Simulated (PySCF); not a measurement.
# C4H9Br (SMILES CCCCBr) at 6 levels

Aim: a comparison of 6 runs (HF/STO-3G, HF/def2-SVP, HF/aug-cc-pVDZ, B3LYP/6-31G*, MP2/6-311G**, CCSD/3-21G) of C4H9Br. Input form: a Python script.

The results are computed with PySCF 2.14.0.

## (1) The structure to begin with

C4H9Br: 14 atoms, total charge 0, spin state singlet. SMILES: `CCCCBr`. The coordinates come from a PBE0-D4/def2-TZVP relaxation. This is one conformer, not always the lowest.

Bond lengths: C1–C2 1.518 Å, C2–C3 1.519 Å, C3–C4 1.509 Å, C4–Br5 1.953 Å, C1–H6 1.094 Å, C1–H7 1.093 Å, C1–H8 1.092 Å, C2–H9 1.094 Å, C2–H10 1.096 Å, C3–H11 1.095 Å, C3–H12 1.099 Å, C4–H13 1.089 Å, C4–H14 1.088 Å. Some angles: C1–C2–C3 112.5°, C2–C3–C4 114.6°, C3–C4–Br5 112.5°, C1–C2–H9 109.9°, C1–C2–H10 109.8°, C3–C2–H9 109.1°, C3–C2–H10 109.1°, C2–C1–H6 111.4°, C2–C1–H7 111.1°, C2–C1–H8 111.4°.

## (2) Energy and forces at HF/STO-3G (run 1)

Contents of start.xyz:

```xyz
14

C     -1.516500     0.760050     0.991960
C     -0.650650     0.363290    -0.190420
C      0.578470    -0.424140     0.228600
C      1.459110    -0.870240    -0.912380
Br     2.304120     0.629030    -1.836590
H     -1.867060    -0.118230     1.541580
H     -0.959630     1.387090     1.693700
H     -2.395290     1.322980     0.670930
H     -0.334750     1.256960    -0.736500
H     -1.237300    -0.236170    -0.896350
H      1.172270     0.156930     0.941720
H      0.263390    -1.333560     0.758370
H      0.898830    -1.401790    -1.680720
H      2.285010    -1.492170    -0.573910
```

Contents of input.py:

```python
# 1-bromobutane
import pyscf.grad
from pyscf import gto

mol = gto.Mole()
mol.atom = 'start.xyz'
mol.max_memory = 1860
mol.basis = 'sto-3g'
mol.charge = 0
mol.verbose = 4
mol.build()

mf = mol.RHF()
mf.conv_tol = 1e-10
mf.kernel()
if not mf.converged:
    mf = mf.newton().run(mf.mo_coeff, mf.mo_occ)

e_tot = mf.e_tot
print(f'total energy: {e_tot:.8f} hartree')
grad = mf.Gradients().kernel()
dip = mf.dip_moment()
pop, q = mf.mulliken_pop()
```

Started as:

```console
$ OMP_NUM_THREADS=1 python input.py
```

Standard output:

```text
PySCF version 2.14.0

[... 66 lines left out ...]
converged SCF energy = -2699.55175125168
total energy: -2699.55175125 hartree
[... 11 lines left out ...]
Dipole moment(X, Y, Z, Debye): -0.94675, -1.31095,  0.99372
[... 62 lines left out ...]
charge of   13H =      0.08143
```

Wall time 10 s (1 thread of Intel Xeon at 2.50GHz (Skylake/Cascade Lake), shared host); peak memory 0.12 GiB.

## (3) Energy and forces at HF/def2-SVP (run 2)

Contents of input.py:

```python
import pyscf.grad
from pyscf import gto, scf

mol = gto.Mole()
mol.atom = '''
C   -1.516500   0.760050   0.991960
C   -0.650650   0.363290  -0.190420
C    0.578470  -0.424140   0.228600
C    1.459110  -0.870240  -0.912380
Br   2.304120   0.629030  -1.836590
H   -1.867060  -0.118230   1.541580
H   -0.959630   1.387090   1.693700
H   -2.395290   1.322980   0.670930
H   -0.334750   1.256960  -0.736500
H   -1.237300  -0.236170  -0.896350
H    1.172270   0.156930   0.941720
H    0.263390  -1.333560   0.758370
H    0.898830  -1.401790  -1.680720
H    2.285010  -1.492170  -0.573910
'''
mol.spin = 0
mol.basis = 'def2-svp'
mol.max_memory = 1860
mol.verbose = 4
mol.charge = 0
mol.build()

hf = scf.RHF(mol)
hf.conv_tol = 1e-10
hf.kernel()
if not hf.converged:
    hf = hf.newton().run(hf.mo_coeff, hf.mo_occ)

e_tot = hf.e_tot
print('E(%s) = %.9f' % ('HF', e_tot))
grad = hf.Gradients().kernel()
hf.analyze()
```

Started as:

```console
$ OMP_NUM_THREADS=1 python input.py
```

Standard output:

```text
PySCF version 2.14.0

[... 84 lines left out ...]
One-electron Energy =                -4434.881891955990795
[... 18 lines left out ...]
MO #14  energy= -3.17057381446471  occ= 2
[... 16 lines left out ...]
MO #31  energy= -0.480639672643385 occ= 2
[... 16 lines left out ...]
MO #48  energy= 0.52989030302095   occ= 0
[... 16 lines left out ...]
MO #65  energy= 0.888277986106628  occ= 0
[... 16 lines left out ...]
MO #82  energy= 1.41023604837913   occ= 0
[... 16 lines left out ...]
MO #99  energy= 2.14323428953318   occ= 0
[... 16 lines left out ...]
MO #116 energy= 2.84912127599957   occ= 0
[... 16 lines left out ...]
MO #133 energy= 4.27070425982418   occ= 0
[... 150 lines left out ...]
Dipole moment(X, Y, Z, Debye): -1.14748, -1.51051,  1.17825
```

Run time: 51 s. Hardware: 1 thread of Intel Xeon at 2.50GHz (Skylake/Cascade Lake), shared host; peak memory 0.42 GiB.

Runs 3 to 4 aren't shown in full; the table further down has their settings and results.

## (4) Energy and gradient at MP2/6-311G(d,p) (run 5)

Contents of run.py:

```python
from pyscf import gto, scf, mp

molecule = gto.M(
    atom='''
C   -1.516500   0.760050   0.991960
C   -0.650650   0.363290  -0.190420
C    0.578470  -0.424140   0.228600
C    1.459110  -0.870240  -0.912380
Br   2.304120   0.629030  -1.836590
H   -1.867060  -0.118230   1.541580
H   -0.959630   1.387090   1.693700
H   -2.395290   1.322980   0.670930
H   -0.334750   1.256960  -0.736500
H   -1.237300  -0.236170  -0.896350
H    1.172270   0.156930   0.941720
H    0.263390  -1.333560   0.758370
H    0.898830  -1.401790  -1.680720
H    2.285010  -1.492170  -0.573910
''',
    charge=0,
    max_memory=1860,
    basis='6-311g**',
    verbose=3,
)

myscf = scf.RHF(molecule)
myscf.conv_tol = 1e-10
myscf.kernel()
if not myscf.converged:
    myscf = myscf.newton().run(myscf.mo_coeff, myscf.mo_occ)

pt = mp.MP2(myscf, frozen=13).run()
e_final = pt.e_tot
print('E = %.10f Eh' % e_final)
grad = pt.nuc_grad_method().kernel()
myscf.analyze()
```

Started as:

```console
$ OMP_NUM_THREADS=1 python run.py
```

Standard output:

```text
converged SCF energy = -2729.12821650954
[... 21 lines left out ...]
MO #10  energy= -9.81869421779288  occ= 2
[... 19 lines left out ...]
MO #30  energy= -0.491553289519961 occ= 2
[... 19 lines left out ...]
MO #50  energy= 0.455986123009877  occ= 0
[... 19 lines left out ...]
MO #70  energy= 0.833661792904286  occ= 0
[... 19 lines left out ...]
MO #90  energy= 1.72358395030481   occ= 0
[... 19 lines left out ...]
MO #110 energy= 2.24425274497755   occ= 0
[... 19 lines left out ...]
MO #130 energy= 2.86915493502405   occ= 0
[... 19 lines left out ...]
MO #150 energy= 4.44680238050158   occ= 0
[... 19 lines left out ...]
MO #170 energy= 1028.28870211108   occ= 0
[... 15 lines left out ...]
Dipole moment(X, Y, Z, Debye): -1.25980, -1.57855,  1.25642
```

Wall time 4.5 min (1 thread of Intel Xeon at 2.50GHz (Skylake/Cascade Lake), shared host); peak memory 1.9 GiB.

## (5) A single-point energy at CCSD/3-21G (run 6)

Contents of geometry.xyz:

```xyz
14

C     -1.516500     0.760050     0.991960
C     -0.650650     0.363290    -0.190420
C      0.578470    -0.424140     0.228600
C      1.459110    -0.870240    -0.912380
Br     2.304120     0.629030    -1.836590
H     -1.867060    -0.118230     1.541580
H     -0.959630     1.387090     1.693700
H     -2.395290     1.322980     0.670930
H     -0.334750     1.256960    -0.736500
H     -1.237300    -0.236170    -0.896350
H      1.172270     0.156930     0.941720
H      0.263390    -1.333560     0.758370
H      0.898830    -1.401790    -1.680720
H      2.285010    -1.492170    -0.573910
```

Contents of run.py:

```python
from pyscf import gto, scf, cc

molecule = gto.M(
    atom='geometry.xyz',
    basis='3-21g',
    max_memory=1860,
    verbose=4,
    charge=0,
)

mf = scf.RHF(molecule)
mf.conv_tol = 1e-10
mf.kernel()
if not mf.converged:
    mf = mf.newton().run(mf.mo_coeff, mf.mo_occ)

mycc = cc.CCSD(mf, frozen=13)
mycc.kernel()
energy = mycc.e_tot
print('E = %.10f Eh' % energy)
mf.analyze()
```

Started as:

```console
$ OMP_NUM_THREADS=1 python run.py
```

Standard output:

```text
PySCF version 2.14.0

[... 98 lines left out ...]
Nuclear Repulsion Energy =             322.592830250431007
[... 11 lines left out ...]
MO #6   energy= -11.2293398924524  occ= 2
[... 9 lines left out ...]
MO #16  energy= -3.06224012008271  occ= 2
[... 9 lines left out ...]
MO #26  energy= -0.605891190312344 occ= 2
[... 9 lines left out ...]
MO #36  energy= 0.259361139645992  occ= 0
[... 9 lines left out ...]
MO #46  energy= 0.443039547229299  occ= 0
[... 9 lines left out ...]
MO #56  energy= 1.017644134181     occ= 0
[... 9 lines left out ...]
MO #66  energy= 1.37250799206709   occ= 0
[... 9 lines left out ...]
MO #76  energy= 2.55781836789559   occ= 0
[... 93 lines left out ...]
Dipole moment(X, Y, Z, Debye): -1.12434, -1.48752,  1.16880
```

Wall time 15 s (1 thread of Intel Xeon at 2.50GHz (Skylake/Cascade Lake), shared host); peak memory 0.32 GiB.

## (6) The series

```
run                               level  integration grid  frozen core orbitals   energy (Eh)  dipole moment (D) of the reference  HOMO energy (eV)  LUMO energy (eV)  wall time
  1                           HF/STO-3G                 –                     –  -2699.551751                                1.90             -8.15              9.63       10 s
  2                         HF/def2-SVP                 –                     –  -2728.707266                                2.23            -10.66              4.29       51 s
  3                      HF/aug-cc-pVDZ                 –                     –  -2729.124662                                2.42            -10.73              0.95    9.5 min
  4  B3LYP/6-31G* (spherical functions)                 5                     –  -2731.727736                                2.20             -7.38              0.17      2 min
  5                        MP2/6-311G**                 –                    13  -2730.018034                                2.38            -10.71              3.80    4.5 min
  6                          CCSD/3-21G                 –                    13  -2716.361729                                2.20            -10.39              4.87       15 s
```

## (7) Summary of results

```
                                           quantity           value
                                run 6: total energy  -2716.36173 Eh
        run 6: dipole moment (Hartree–Fock density)          2.20 D
         run 6: HOMO energy (Hartree–Fock orbitals)       -10.39 eV
         run 6: LUMO energy (Hartree–Fock orbitals)         4.87 eV
       run 6: HOMO–LUMO gap (Hartree–Fock orbitals)        15.26 eV
run 6: correlation energy (13 core orbitals frozen)      -458.4 mEh
                               run 6: T1 diagnostic           0.006
```

Over runs 1, 2, 3, 4 the dipole moment (its size) runs from 1.90 D (HF/STO-3G) to 2.42 D (HF/aug-cc-pVDZ). Over runs 1, 2, 3, 4 the HOMO–LUMO gap runs from 7.54 eV (B3LYP/6-31G*) to 17.78 eV (HF/STO-3G). The two ends differ in method and basis. In run 1 the basis is minimal, so the values are rough. All runs together took 17 min, the longest 9.5 min.
